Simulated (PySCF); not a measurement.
**One shape, several levels: C6H14O (1-hexanol)**

Aim: a comparison of 5 runs (B3LYP/def2-SVP, BHLYP/def2-SVP, M06-L/def2-SVP, PBE0/def2-SVP, r2SCAN/def2-SVP) of C6H14O (1-hexanol). 

The calculation is run with PySCF 2.14.0.

## (1) The structure to begin with

The species is C6H14O (21 atoms), meant as a singlet with charge 0. As SMILES, `CCCCCCO`. The shape is that of a PBE0-D4/def2-TZVP optimisation. This is one conformer, not always the lowest.

Some bond lengths: C1–C2 1.519 Å, C2–C3 1.521 Å, C3–C4 1.522 Å, C4–C5 1.521 Å, C5–C6 1.517 Å, C6–O7 1.414 Å, C1–H8 1.094 Å, C1–H9 1.092 Å, C1–H10 1.094 Å, C2–H11 1.095 Å, C2–H12 1.097 Å, C3–H13 1.096 Å, C3–H14 1.098 Å, C4–H15 1.097 Å, C4–H16 1.094 Å, C5–H17 1.095 Å. Some angles: C1–C2–C3 112.7°, C2–C3–C4 114.6°, C3–C4–C5 114.3°, C4–C5–C6 113.2°, C5–C6–O7 113.4°, C1–C2–H11 109.3°, C1–C2–H12 109.7°, C3–C2–H11 109.9°, C3–C2–H12 109.0°, C2–C1–H8 111.1°.

## (2) A single-point energy at B3LYP/def2-SVP (run 1)

mol.xyz

```xyz
21

C     -2.003760    -1.018570     2.288840
C     -1.225780    -0.119070     1.344100
C     -0.834880    -0.821570     0.052720
C     -0.119630     0.062880    -0.958520
C      1.233590     0.576810    -0.492710
C      1.992930     1.326250    -1.571340
O      2.288940     0.532530    -2.703470
H     -1.415910    -1.897850     2.567600
H     -2.277330    -0.497290     3.209100
H     -2.926000    -1.375930     1.821930
H     -0.329930     0.251040     1.853560
H     -1.824660     0.767140     1.101550
H     -1.739510    -1.231850    -0.411040
H     -0.201480    -1.686130     0.290830
H     -0.758850     0.919080    -1.209000
H      0.022530    -0.491530    -1.890570
H      1.119290     1.244540     0.368170
H      1.847500    -0.265430    -0.142730
H      2.910760     1.759640    -1.150590
H      1.386750     2.155570    -1.947150
H      2.855410    -0.190310    -2.421270
```

run.py

```python
# 1-hexanol
from pyscf import gto, dft

mol = gto.M(
    atom='mol.xyz',
    verbose=3,
    charge=0,
    spin=0,
    basis='def2-svp',
    max_memory=1860,
)

calc0 = dft.RKS(mol, xc='b3lyp')
calc0.grids.level = 5
calc0.conv_tol = 1e-10
calc0.kernel()
if not calc0.converged:
    calc0 = calc0.newton().run(calc0.mo_coeff, calc0.mo_occ)

etot = calc0.e_tot
print('Final energy', etot)
```

Run with:

```sh
OMP_NUM_THREADS=1 python run.py
```

Output:

```text
converged SCF energy = -312.064069130395
Final energy -312.0640691303949
```

Wall time 80 s (1 thread of Intel Xeon at 2.70GHz, shared host); peak memory 1.4 GiB.

## (3) A single-point energy at BHLYP/def2-SVP (run 2)

job.py

```python
from pyscf import gto, dft

mol = gto.M(
    atom='''
C   -2.003760  -1.018570   2.288840
C   -1.225780  -0.119070   1.344100
C   -0.834880  -0.821570   0.052720
C   -0.119630   0.062880  -0.958520
C    1.233590   0.576810  -0.492710
C    1.992930   1.326250  -1.571340
O    2.288940   0.532530  -2.703470
H   -1.415910  -1.897850   2.567600
H   -2.277330  -0.497290   3.209100
H   -2.926000  -1.375930   1.821930
H   -0.329930   0.251040   1.853560
H   -1.824660   0.767140   1.101550
H   -1.739510  -1.231850  -0.411040
H   -0.201480  -1.686130   0.290830
H   -0.758850   0.919080  -1.209000
H    0.022530  -0.491530  -1.890570
H    1.119290   1.244540   0.368170
H    1.847500  -0.265430  -0.142730
H    2.910760   1.759640  -1.150590
H    1.386750   2.155570  -1.947150
H    2.855410  -0.190310  -2.421270
''',
    max_memory=1860,
    basis='def2-svp',
    verbose=3,
    charge=0,
    spin=0,
)

mf = dft.RKS(mol)
mf.xc = 'bhandhlyp'
mf.conv_tol = 1e-10
mf.grids.level = 5
mf.kernel()
if not mf.converged:
    mf = mf.newton().run(mf.mo_coeff, mf.mo_occ)

e_tot = mf.e_tot
print('E(%s) = %.9f' % ('BHLYP', e_tot))
```

Run with:

```sh
OMP_NUM_THREADS=1 python job.py
```

Output:

```text
converged SCF energy = -311.865418541818
E(BHLYP) = -311.865418542
```

Wall time 74 s (1 thread of Intel Xeon at 2.70GHz, shared host); peak memory 1.4 GiB.

Run 3 isn't shown in full; the table further down has it.

## (4) A single-point energy at PBE0/def2-SVP (run 4)

job.py

```python
from pyscf import gto, dft

mol = gto.Mole()
mol.atom = '''
C     -3.786558    -1.924818     4.325281
C     -2.316388    -0.225010     2.539981
C     -1.577695    -1.552542     0.099626
C     -0.226068     0.118826    -1.811340
C      2.331147     1.090013    -0.931087
C      3.766092     2.506249    -2.969402
O      4.325470     1.006336    -5.108818
H     -2.675682    -3.586417     4.852061
H     -4.303530    -0.939742     6.064320
H     -5.529339    -2.600131     3.442949
H     -0.623477     0.474397     3.502721
H     -3.448108     1.449684     2.081628
H     -3.287197    -2.327859    -0.776753
H     -0.380742    -3.186324     0.549589
H     -1.434019     1.736809    -2.284679
H      0.042576    -0.928857    -3.572660
H      2.115152     2.351840     0.695740
H      3.491269    -0.501590    -0.269721
H      5.500539     3.325238    -2.174300
H      2.620578     4.073437    -3.679580
H      5.395943    -0.359634    -4.575537
'''
mol.verbose = 3
mol.unit = 'bohr'
mol.basis = 'def2-svp'
mol.max_memory = 1860
mol.spin = 0
mol.build()

mf = dft.RKS(mol)
mf.xc = 'pbe0'
mf.conv_tol = 1e-10
mf.grids.level = 5
mf.kernel()
if not mf.converged:
    mf = mf.newton().run(mf.mo_coeff, mf.mo_occ)

e_tot = mf.e_tot
print(f'total energy: {e_tot:.8f} hartree')
```

Run with:

```sh
OMP_NUM_THREADS=1 python job.py
```

Output:

```text
converged SCF energy = -311.691518977956
total energy: -311.69151898 hartree
```

Run time: 73 s. Hardware: 1 thread of Intel Xeon at 2.70GHz, shared host; peak memory 1.4 GiB.

## (5) A single-point energy at r2SCAN/def2-SVP (run 5)

mol.xyz is that of step 2.

job.py

```python
from pyscf import gto, dft

mol = gto.M(
    atom='mol.xyz',
    basis='def2-svp',
    verbose=4,
    charge=0,
    max_memory=1860,
)

calc0 = dft.RKS(mol, xc='r2scan')
calc0.conv_tol = 1e-10
calc0.grids.level = 5
calc0.kernel()
if not calc0.converged:
    calc0 = calc0.newton().run(calc0.mo_coeff, calc0.mo_occ)

e_final = calc0.e_tot
print('E(%s) = %.9f' % ('R2SCAN', e_final))
```

Run with:

```sh
OMP_NUM_THREADS=1 python job.py
```

Output:

```text
PySCF version 2.14.0

[... 94 lines left out ...]
converged SCF energy = -311.864288501868
E(R2SCAN) = -311.864288502
```

Run time: 2.4 min. Hardware: 1 thread of Intel Xeon at 2.70GHz, shared host; peak memory 1.5 GiB.

## (6) All runs side by side

```tsv
run	level	energy (Eh)	dipole moment (D)	HOMO energy (eV)	LUMO energy (eV)	wall time
1	B3LYP/def2-SVP	-312.064069	1.52	-7.27	1.33	80 s
2	BHLYP/def2-SVP	-311.865419	1.63	-9.20	2.40	74 s
3	M06-L/def2-SVP	-312.015684	1.54	-6.25	1.62	2.4 min
4	PBE0/def2-SVP	-311.691519	1.55	-7.56	1.70	73 s
5	r2SCAN/def2-SVP	-311.864289	1.53	-6.24	1.51	2.4 min
```

## (7) Summary of results

```
            quantity          value
 run 5: total energy  -311.86429 Eh
run 5: dipole moment         1.53 D
  run 5: HOMO energy       -6.24 eV
  run 5: LUMO energy        1.51 eV
run 5: HOMO–LUMO gap        7.75 eV
```

The dipole moment (its size) runs from 1.52 D (B3LYP/def2-SVP) to 1.63 D (BHLYP/def2-SVP). The HOMO–LUMO gap runs from 7.75 eV (r2SCAN/def2-SVP) to 11.60 eV (BHLYP/def2-SVP). Totals of different functionals can't be ranked against each other. All runs together took 8.6 min, the longest 2.4 min.
